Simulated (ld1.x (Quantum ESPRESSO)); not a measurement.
# A TM potential for gadolinium, from input to tests

Aim: build the potential from the settings below, then test how well it stands in for the atom: other configurations, scattering, ghost states and the plane-wave cutoff that it needs.

Method: ld1.x (Quantum ESPRESSO) 7.5, PBEsol, scalar-relativistic.

## Step 1: Settings

The settings as typed:

| Item | Value |
| --- | --- |
| element | gadolinium (Gd, Z = 64) |
| type | norm-conserving Troullier–Martins (Kleinman–Bylander form) |
| frozen core | [Xe] |
| valence charge | 10 |
| reference configuration | 4f7 5d1 6s2 6p0 |
| partial waves | 6s (bound): rc 3.50 bohr; 6p (bound, empty): rc 4.10 bohr; 4f (bound): rc 1.50 bohr; 5d (bound): rc 2.30 bohr |
| local potential | the d channel |
| core correction | a·sin(br)/r model core inside 0.90 bohr |

An earlier all-electron run gives the scale for the radii.

All-electron outer shells of the reference configuration (PBEsol, scalar-relativistic, ld1.x):

| shell | level (eV) | outermost node (bohr) | outermost maximum (bohr) |
| --- | --- | --- | --- |
| 5s | -49.77 | 0.65 | 1.20 |
| 5p | -27.28 | 0.70 | 1.35 |
| 4f | -8.73 | – | 0.56 |
| 6s | -4.15 | 1.60 | 3.37 |
| 5d | -2.56 | 0.79 | 1.97 |
| 6p | -1.31 | 1.92 | 4.55 |

## Step 2: The generation run

File Gd.in:

```
 &input
   title='Gd', zed=64., rel=1, dft='PBESOL', iswitch=3,
   config='[Xe] 4f7 5d1 6s2 6p0',
   nld=4, rlderiv=4.45, eminld=-3.0, emaxld=5.0, deld=0.02
 /
 &inputp
   pseudotype=2, tm=.true., lloc=2,
   nlcc=.true., rcore=0.90,
   file_pseudopw='Gd.UPF', file_wfcaegen='ae.wfc', file_wfcncgen='nc.wfc', file_beta='beta', file_chi='chi'
 /
4
6S  1  0   2.00   0.00  3.50  3.50  0.0
6P  2  1   0.00   0.00  4.10  4.10  0.0
4F  4  3   7.00   0.00  1.50  1.50  0.0
5D  3  2   1.00   0.00  2.30  2.30  0.0
 &test
   configts(1)='4f7 5d1 6s2 6p0'
 /
```

Run with:

```
ld1.x < Gd.in > Gd.out
```

What the program wrote to Gd.out (without the banner and most projector matrices):

```text
     Program LD1 v.7.5
     --------------------------- All-electron run ----------------------------

     Gd
     scalar relativistic calculation

     atomic number is 64.00
     dft =PBESOL   lsd =0 sic =0 latt =0  beta=0.20 tr2=1.0E-14
     Exchange-correlation= PBESOL
                           (   1   4  10   8   0   0   0)
     mesh =1263 r(mesh) = 101.10069 a.u. xmin = -7.00 dx = 0.01250
     1 Ry =  13.60569312 eV, c = 137.03599908

     n l     nl                  e(Ry)          e(Ha)          e(eV)
     1 0     1S 1( 2.00)     -3681.1082     -1840.5541    -50084.0283
     2 0     2S 1( 2.00)      -607.8238      -303.9119     -8269.8645
     2 1     2P 1( 6.00)      -540.9448      -270.4724     -7359.9289
     3 0     3S 1( 2.00)      -134.7338       -67.3669     -1833.1461
     3 1     3P 1( 6.00)      -114.0191       -57.0095     -1551.3088
     4 0     4S 1( 2.00)       -27.1206       -13.5603      -368.9943
     4 1     4P 1( 6.00)       -20.2917       -10.1458      -276.0820
     3 2     3D 1(10.00)       -86.6671       -43.3336     -1179.1664
     5 0     5S 1( 2.00)        -3.6577        -1.8288       -49.7655
     5 1     5P 1( 6.00)        -2.0047        -1.0023       -27.2750
     4 2     4D 1(10.00)       -10.8480        -5.4240      -147.5952
     4 3     4F 1( 7.00)        -0.6418        -0.3209        -8.7323
     5 2     5D 1( 1.00)        -0.1878        -0.0939        -2.5545
     6 0     6S 1( 2.00)        -0.3049        -0.1525        -4.1484
     6 1     6P 1( 0.00)        -0.0966        -0.0483        -1.3144

     final scf error:  9.2E-15 reached in  33 iterations

     Etot =  -22534.555288 Ry,  -11267.277644 Ha, -306598.243909 eV

     Ekin =   24197.859601 Ry,   12098.929801 Ha,  329228.651965 eV
     Encl =  -54979.479472 Ry,  -27489.739736 Ha, -748033.925757 eV
     Eh   =    8736.374038 Ry,    4368.187019 Ha,  118864.424166 eV
     Exc  =    -489.309455 Ry,    -244.654727 Ha,   -6657.394283 eV

     normalization and overlap integrals

     s(1S/1S) =  1.000000  <r> =   0.0219  <r2> =    0.0007  r(max) =   0.0140
     s(2S/2S) =  1.000000  <r> =   0.0933  <r2> =    0.0103  r(max) =   0.0794
     s(2P/2P) =  1.000000  <r> =   0.0824  <r2> =    0.0083  r(max) =   0.0642
     s(3S/3S) =  1.000000  <r> =   0.2445  <r2> =    0.0683  r(max) =   0.2239
     s(3P/3P) =  1.000000  <r> =   0.2431  <r2> =    0.0685  r(max) =   0.2212
     s(4S/4S) =  1.000000  <r> =   0.5529  <r2> =    0.3451  r(max) =   0.5174
     s(4P/4P) =  1.000000  <r> =   0.5853  <r2> =    0.3896  r(max) =   0.5372
     s(3D/3D) =  1.000000  <r> =   0.2212  <r2> =    0.0575  r(max) =   0.1811
     s(5S/5S) =  1.000000  <r> =   1.3320  <r2> =    1.9961  r(max) =   1.1956
     s(5P/5P) =  1.000000  <r> =   1.5610  <r2> =    2.7705  r(max) =   1.3547
     s(4D/4D) =  1.000000  <r> =   0.6361  <r2> =    0.4694  r(max) =   0.5577
     s(4F/4F) =  1.000000  <r> =   0.8660  <r2> =    0.9897  r(max) =   0.5647
     s(5D/5D) =  1.000000  <r> =   2.8391  <r2> =    9.9858  r(max) =   1.9711
     s(6S/6S) =  1.000000  <r> =   3.9712  <r2> =   17.9125  r(max) =   3.3741
     s(6P/6P) =  1.000000  <r> =   5.5753  <r2> =   35.9320  r(max) =   4.5545

     ------------------------ End of All-electron run ------------------------

     --------------------- Generating NC pseudopotential ---------------------

      Generating local pot.: lloc=2, matching radius rcloc =   2.3000

      Computing core charge for nlcc:

       r > 0.91 : true rho core
       r < 0.91 : rho core = a sin(br)/r    a=  24.39  b=   2.75

      Integrated core pseudo-charge :  17.40

      Wfc   6S  rcut= 3.459  Using Troullier-Martins method

      Wfc   6P  rcut= 4.121  Using Troullier-Martins method

      Wfc   4F  rcut= 1.516  Using Troullier-Martins method

     ------------------- End of pseudopotential generation -------------------

     [... the all-electron block is printed once more ...]


     Computing logarithmic derivative in   4.46999
     Computing logarithmic derivative in   4.46999
     Computing the partial wave expansion
     R is outside the sphere for l=    0 j= 0.00
     R is outside the sphere for l=    1 j= 0.00
       no projector for channel:   2
     R is outside the sphere for l=    3 j= 0.00

     ---------------------- Testing the pseudopotential ----------------------

     Gd
     scalar relativistic calculation

     atomic number is 64.00   valence charge is 10.00
     dft =PBESOL   lsd =0 sic =0 latt =0  beta=0.20 tr2=1.0E-14
     mesh =1263 r(mesh) = 101.10069 xmin = -7.00 dx = 0.01250

     n l     nl             e AE (Ry)        e PS (Ry)    De AE-PS (Ry)
     4 3     4F   1( 7.00)       -0.64181       -0.64182        0.00000
     3 2     5D   1( 1.00)       -0.18776       -0.18775       -0.00000
     1 0     6S   1( 2.00)       -0.30490       -0.30490        0.00000
     2 1     6P   1( 0.00)       -0.09660       -0.09660        0.00000

     eps = 3.3E-15  iter =  9

     Etot =  -22534.555288 Ry,  -11267.277644 Ha, -306598.243909 eV
     Etotps =   -97.651209 Ry,     -48.825605 Ha,   -1328.612389 eV

     Ekin =     184.248439 Ry,      92.124219 Ha,    2506.827718 eV
     Encl =    -156.169638 Ry,     -78.084819 Ha,   -2124.796166 eV
     Ehrt =      64.672522 Ry,      32.336261 Ha,     879.914491 eV
     Ecxc =     -48.629122 Ry,     -24.314561 Ha,    -661.632911 eV
     (Ecc =     -29.069502 Ry,     -14.534751 Ha,    -395.510728 eV)
     Epseu=    -141.773411 Ry,     -70.886705 Ha,   -1928.925520 eV

     ---------------------- End of pseudopotential test ----------------------
```

It took 2.4 s on 1 thread of Neoverse-V1, shared host. (Generation and the later configuration tests together.)

All-electron and pseudo partial waves u(r) = r·R(r), from the program's wave files:

| r (bohr) | 6p AE | 6p PS |
| --- | --- | --- |
| 0.205 | -0.0666 | 0.0014 |
| 0.410 | 0.1048 | 0.0056 |
| 0.615 | 0.0493 | 0.0126 |
| 0.820 | -0.0872 | 0.0227 |
| 1.025 | -0.1733 | 0.0360 |
| 1.230 | -0.1921 | 0.0528 |
| 1.435 | -0.1615 | 0.0733 |
| 1.640 | -0.1020 | 0.0976 |
| 1.845 | -0.0295 | 0.1260 |
| 2.050 | 0.0461 | 0.1581 |
| 2.255 | 0.1188 | 0.1936 |
| 2.460 | 0.1856 | 0.2315 |
| 2.665 | 0.2451 | 0.2707 |
| 2.870 | 0.2969 | 0.3096 |
| 3.075 | 0.3411 | 0.3465 |
| 3.280 | 0.3779 | 0.3797 |
| 3.485 | 0.4077 | 0.4082 |
| 3.690 | 0.4311 | 0.4311 |
| 3.895 | 0.4484 | 0.4484 |
| 4.100 | 0.4603 | 0.4603 |
| 4.305 | 0.4673 | 0.4673 |
| 4.510 | 0.4700 | 0.4700 |
| 4.715 | 0.4689 | 0.4689 |
| 4.920 | 0.4645 | 0.4645 |
| 5.125 | 0.4574 | 0.4574 |
| 5.330 | 0.4480 | 0.4480 |

## Step 3: Transferability test

File Gd.test.in:

```
 &input
   title='Gd', zed=64., rel=1, dft='PBESOL', iswitch=2,
   config='[Xe] 4f7 5d1 6s2 6p0'
 /
 &test
   file_pseudo='Gd.UPF', nconf=8,
   configts(1)='4f7 5d1 6s2 6p0',
   configts(2)='4f7 5d1 6s1 6p0',
   configts(3)='4f7 5d1 6s0 6p0',
   configts(4)='4f7 5d0 6s0 6p0',
   configts(5)='4f7 5d2 6s0 6p0',
   configts(6)='4f7 5d0 6s2 6p1',
   configts(7)='4f6 5d2 6s1 6p0',
   configts(8)='4f8 5d1 6s0 6p0'
 /
```

Run with:

```
ld1.x < Gd.test.in > Gd.test.out
```

Gd.test.out, the pseudopotential blocks, each with the warnings that came before it:

```text
     ---------------------- Testing the pseudopotential ----------------------

     Gd
     scalar relativistic calculation

     atomic number is 64.00   valence charge is 10.00
     dft =PBESOL   lsd =0 sic =0 latt =0  beta=0.20 tr2=1.0E-14
     mesh =1263 r(mesh) = 101.10069 xmin = -7.00 dx = 0.01250

     n l     nl             e AE (Ry)        e PS (Ry)    De AE-PS (Ry)
     4 3     4F   1( 7.00)       -0.64181       -0.64182        0.00000
     3 2     5D   1( 1.00)       -0.18776       -0.18775       -0.00000
     1 0     6S   1( 2.00)       -0.30490       -0.30490        0.00000
     2 1     6P   1( 0.00)       -0.09660       -0.09660       -0.00000

     eps = 6.3E-15  iter =  8

     Etot =  -22534.555288 Ry,  -11267.277644 Ha, -306598.243910 eV
     Etotps =   -97.651208 Ry,     -48.825604 Ha,   -1328.612367 eV

     Ekin =     184.248441 Ry,      92.124220 Ha,    2506.827746 eV
     Encl =    -156.169637 Ry,     -78.084819 Ha,   -2124.796161 eV
     Ehrt =      64.672522 Ry,      32.336261 Ha,     879.914487 eV
     Ecxc =     -48.629122 Ry,     -24.314561 Ha,    -661.632911 eV
     (Ecc =     -29.069502 Ry,     -14.534751 Ha,    -395.510728 eV)
     Epseu=    -141.773411 Ry,     -70.886706 Ha,   -1928.925528 eV

     ---------------------- End of pseudopotential test ----------------------

     Warning: n=2, l=1 expected 0 nodes, found 1
     ---------------------- Testing the pseudopotential ----------------------

     Gd
     [...]
     n l     nl             e AE (Ry)        e PS (Ry)    De AE-PS (Ry)
     4 3     4F   1( 7.00)       -1.10870       -1.10363       -0.00508  !
     3 2     5D   1( 1.00)       -0.61987       -0.62016        0.00029
     1 0     6S   1( 1.00)       -0.68328       -0.68430        0.00102
     2 1     6P   1( 0.00)       -0.41955       -0.41955        0.00000

     eps = 6.4E-15  iter =  8

     Etot =  -22534.064788 Ry,  -11267.032394 Ha, -306591.570324 eV
     Etotps =   -97.160207 Ry,     -48.580104 Ha,   -1321.931963 eV
     dEtot_ae =       0.490500 Ry
     dEtot_ps =       0.491001 Ry,   Delta E=      -0.000501 Ry

     [...]
     ---------------------- End of pseudopotential test ----------------------

     ---------------------- Testing the pseudopotential ----------------------

     Gd
     [...]
     n l     nl             e AE (Ry)        e PS (Ry)    De AE-PS (Ry)
     4 3     4F   1( 7.00)       -1.65336       -1.64698       -0.00638  !
     3 2     5D   1( 1.00)       -1.11266       -1.11754        0.00488
     1 0     6S   1( 0.00)       -1.09309       -1.09896        0.00587  !
     2 1     6P   1( 0.00)       -0.77495       -0.77495        0.00000

     eps = 3.8E-15  iter =  7

     Etot =  -22533.179447 Ry,  -11266.589724 Ha, -306579.524642 eV
     Etotps =   -96.271644 Ry,     -48.135822 Ha,   -1309.842445 eV
     dEtot_ae =       1.375841 Ry
     dEtot_ps =       1.379564 Ry,   Delta E=      -0.003723 Ry

     [...]
     ---------------------- End of pseudopotential test ----------------------

     Warning: n=1, l=0 expected 0 nodes, found 1
     Warning: n=4, l=3 expected 0 nodes, found 1
     ---------------------- Testing the pseudopotential ----------------------

     Gd
     [...]
     n l     nl             e AE (Ry)        e PS (Ry)    De AE-PS (Ry)
     4 3     4F   1( 7.00)       -2.48022       -2.53963        0.05942  !
     3 2     5D   1( 0.00)       -1.81129       -1.84808        0.03679  !
     1 0     6S   1( 0.00)       -1.64208       -1.89451        0.25243  !
     2 1     6P   1( 0.00)       -1.24755       -1.24755        0.00000

     eps = 7.9E-19  iter =  7

     Etot =  -22531.724731 Ry,  -11265.862365 Ha, -306559.732218 eV
     Etotps =   -94.797834 Ry,     -47.398917 Ha,   -1289.790242 eV
     dEtot_ae =       2.830557 Ry
     dEtot_ps =       2.853374 Ry,   Delta E=      -0.022816 Ry

     [...]
     ---------------------- End of pseudopotential test ----------------------

     ---------------------- Testing the pseudopotential ----------------------

     Gd
     [...]
     n l     nl             e AE (Ry)        e PS (Ry)    De AE-PS (Ry)
     4 3     4F   1( 7.00)       -0.95719       -0.92063       -0.03656  !
     3 2     5D   1( 2.00)       -0.52009       -0.51538       -0.00470
     1 0     6S   1( 0.00)       -0.61555       -0.61862        0.00307
     2 1     6P   1( 0.00)       -0.37041       -0.39912        0.02871  !

     eps = 2.8E-15  iter = 11

     Etot =  -22533.984874 Ry,  -11266.992437 Ha, -306590.483034 eV
     Etotps =   -97.075459 Ry,     -48.537730 Ha,   -1320.778910 eV
     dEtot_ae =       0.570414 Ry
     dEtot_ps =       0.575748 Ry,   Delta E=      -0.005335 Ry

     [...]
     ---------------------- End of pseudopotential test ----------------------

     BEWARE! Errors in PS-KS equations
     Warning: n=3, l=2 expected 0 nodes, found 1
     ---------------------- Testing the pseudopotential ----------------------

     Gd
     [...]
     n l     nl             e AE (Ry)        e PS (Ry)    De AE-PS (Ry)
     4 3     4F   1( 7.00)       -0.87903       -1.41080        0.53177  !
     3 2     5D   1( 0.00)       -0.34463       -0.34463        0.00000
     1 0     6S   1( 2.00)       -0.40162       -0.48017        0.07855  !
     2 1     6P   1( 1.00)       -0.16073       -0.16073        0.00000

     eps = 9.3E-15  iter = 23

     Etot =  -22534.419451 Ry,  -11267.209725 Ha, -306596.395750 eV
     Etotps =   -40.066146 Ry,     -20.033073 Ha,    -545.127691 eV
     dEtot_ae =       0.135837 Ry
     dEtot_ps =      57.585062 Ry,   Delta E=     -57.449224 Ry

     [...]
     ---------------------- End of pseudopotential test ----------------------

     BEWARE! Errors in PS-KS equations
     ---------------------- Testing the pseudopotential ----------------------

     Gd
     [...]
     n l     nl             e AE (Ry)        e PS (Ry)    De AE-PS (Ry)
     4 3     4F   1( 6.00)       -1.60250       -2.29202        0.68952  !
     3 2     5D   1( 2.00)       -0.71768       -1.26364        0.54596  !
     1 0     6S   1( 1.00)       -0.72141       -0.79886        0.07745  !
     2 1     6P   1( 0.00)       -0.43871       -0.43871        0.00000

     eps = 5.3E-15  iter = 36

     Etot =  -22533.379338 Ry,  -11266.689669 Ha, -306582.244291 eV
     Etotps =   -96.297340 Ry,     -48.148670 Ha,   -1310.192058 eV
     dEtot_ae =       1.175950 Ry
     dEtot_ps =       1.353868 Ry,   Delta E=      -0.177917 Ry

     [...]
     ---------------------- End of pseudopotential test ----------------------

     ---------------------- Testing the pseudopotential ----------------------

     Gd
     [...]
     n l     nl             e AE (Ry)        e PS (Ry)    De AE-PS (Ry)
     4 3     4F   1( 8.00)       -0.54964       -0.44182       -0.10782  !
     3 2     5D   1( 1.00)       -0.43185       -0.42211       -0.00974  !
     1 0     6S   1( 0.00)       -0.56973       -0.58124        0.01151  !
     2 1     6P   1( 0.00)       -0.34453       -0.34453        0.00000

     eps = 9.1E-15  iter = 13

     Etot =  -22534.258421 Ry,  -11267.129210 Ha, -306594.204830 eV
     Etotps =   -97.275124 Ry,     -48.637562 Ha,   -1323.495489 eV
     dEtot_ae =       0.296867 Ry
     dEtot_ps =       0.376084 Ry,   Delta E=      -0.079217 Ry

     [...]
     ---------------------- End of pseudopotential test ----------------------
```

2 tests gave no usable energy difference (4f7 5d0 6s2 6p1; 4f6 5d2 6s1 6p0).

The tests as a table, with energies relative to 4f7 5d1 6s2 6p0. A star marks tests that logged a warning.

```tsv
valence configuration	charge	ΔE all-electron (eV)	error AE − PS (meV)
4f7 5d1 6s1 6p0 *	+1	6.674	-6.8
4f7 5d1 6s0 6p0	+2	18.719	-51
4f7 5d0 6s0 6p0 *	+3	38.512	-310
4f7 5d2 6s0 6p0	+1	7.761	-73
4f8 5d1 6s0 6p0	+1	4.039	-1078
```

## Step 4: Logarithmic derivatives

Taken from the files of the generation run. The phase is arctan(r·u′/u) with u = r·R, unwrapped, with energies in Ry. A pole is an energy at which the radial function vanishes at the test radius. The pseudo phase is shifted by a multiple of π to meet the all-electron one at the reference energy. Levels narrower than the energy grid can be missing from the poles. The last column is the largest difference on the grid between −1 and +1 Ry.

| channel | radius (bohr) | reference (Ry) | poles AE | poles PS | window around the reference with phases within 0.05 rad (Ry) | largest difference near zero (rad) |
| --- | --- | --- | --- | --- | --- | --- |
| s | 4.47 | -0.30 | 0.14, 2.97 | -2.07, 0.14, 2.46 | -2.1 to 0.9 | 0.028 |
| p | 4.47 | -0.10 | -2.01, 0.73, 3.77 | -0.27, 0.76, 3.46 | -0.2 to 1.9 | 3.136 |
| d | 4.47 | -0.19 | -0.06, 1.89 | -0.06, 1.88 | below 3.1 | 0.012 |
| f | 4.47 | -0.64 | -0.65, 1.43, 3.79 | -0.65, 1.48, 4.09 | below 2.0 | 0.042 |

Phases (rad) along the scan:

| E (Ry) | p AE | p PS | f AE | f PS |
| --- | --- | --- | --- | --- |
| -3.00 | 1.434 | 1.434 | 1.447 | 1.447 |
| -2.52 | 1.419 | 1.420 | 1.437 | 1.437 |
| -2.04 | 1.371 | 1.401 | 1.424 | 1.424 |
| -1.56 | -1.767 | 1.370 | 1.406 | 1.406 |
| -1.08 | -1.821 | 1.316 | 1.380 | 1.380 |
| -0.60 | -1.953 | 1.178 | -1.793 | -1.793 |
| -0.12 | -2.902 | -2.901 | -1.890 | -1.890 |
| 0.36 | -4.539 | -4.529 | -2.221 | -2.215 |
| 0.84 | -4.744 | -4.735 | -4.219 | -4.191 |
| 1.32 | -4.873 | -4.864 | -4.670 | -4.656 |
| 1.80 | -5.192 | -5.202 | -4.834 | -4.809 |
| 2.28 | -7.273 | -7.398 | -5.255 | -5.061 |
| 2.76 | -7.696 | -7.735 | -7.521 | -7.222 |
| 3.24 | -7.795 | -7.826 | -7.765 | -7.710 |
| 3.72 | -7.849 | -7.884 | -7.845 | -7.810 |
| 4.20 | -7.892 | -7.948 | -7.905 | -7.866 |
| 4.68 | -7.942 | -8.085 | -7.988 | -7.917 |

## Step 5: Plane-wave convergence, by spherical Bessel functions

A separate test, outside the generator: the pseudo-atom's Hamiltonian at the reference potential is diagonalised in spherical Bessel functions j_l(qr) that vanish at 20 bohr, with q² up to the cutoff.

All-electron valence levels (Ry): 6s -0.3049, 6p -0.0966, 4f -0.6418, 5d -0.1878. The lowest levels of each channel (Ry) by cutoff; the last column sums, over occupied levels, occupation times the distance from the level at 400 Ry. A positive value at high cutoff is not a bound level.

| cutoff (Ry) | s #1 | s #2 | p #1 | p #2 | f #1 | d #1 | Σ f·Δε (mRy) |
| --- | --- | --- | --- | --- | --- | --- | --- |
| 8 | -1.8347 | -0.3043 | -0.0966 | 0.0335 | 0.0975 | -0.1339 | 5230.6 |
| 18 | -2.0638 | -0.3049 | -0.2644 | -0.0966 | 0.0975 | -0.1872 | 5176.1 |
| 35 | -2.0642 | -0.3049 | -0.2673 | -0.0966 | 0.0975 | -0.1877 | 5175.5 |
| 55 | -2.0643 | -0.3049 | -0.2673 | -0.0966 | 0.0975 | -0.1878 | 5175.4 |
| 90 | -2.0643 | -0.3049 | -0.2673 | -0.0966 | 0.0971 | -0.1878 | 5172.3 |
| 140 | -2.0643 | -0.3049 | -0.2673 | -0.0966 | -0.6128 | -0.1878 | 203.3 |
| 180 | -2.0643 | -0.3049 | -0.2673 | -0.0966 | -0.6410 | -0.1878 | 6.2 |
| 230 | -2.0643 | -0.3049 | -0.2673 | -0.0966 | -0.6415 | -0.1878 | 2.6 |
| 300 | -2.0643 | -0.3049 | -0.2673 | -0.0966 | -0.6418 | -0.1878 | 0.3 |
| 400 | -2.0643 | -0.3049 | -0.2673 | -0.0966 | -0.6418 | -0.1878 | 0.0 |

The sum stays within 10 mRy from 180 Ry and within 1 mRy from 300 Ry. The sum leaves out empty levels, which can need more. Ghost test: ghost states, bound below the all-electron valence or empty levels of the same l: s at -28.1 eV, p at -3.6 eV.

## Step 6: What came out

| quantity | value |
| --- | --- |
| cutoffs for 10 and 1 mRy, occupied levels | 180 Ry and 300 Ry |
| bound ghosts | s at -28.09 eV, p at -3.64 eV |
| largest test error (AE − PS) | -1078 meV, for 4f8 5d1 6s0 6p0 (2 tests unsolved) |
| largest phase difference near zero energy, channels read | 3.136 rad |

What this shows: It has a bound ghost (s, p), a state that the atom doesn't have, and that rules the file out. The worst unpolarised test, 4f8 5d1 6s0 6p0, is off by 1078 meV on 4.0 eV; by total energies transferability rates as poor. Of the tests 2 gave no usable energy difference, which is a warning in itself. By its cutoff, 180 Ry for the looser tolerance, it is very hard. The slowest occupied level is 4f: taken alone it needs 180 Ry to come within 1 mRy, against 18 Ry for 5d. Of the channels read, p scatters worst near zero energy, by up to 3.14 rad. A step near π is an extra or missing state, not a misfit of shape. The pseudo curves have poles with no partner nearby in the atom's: s at -2.07 Ry, p at -0.27 Ry.
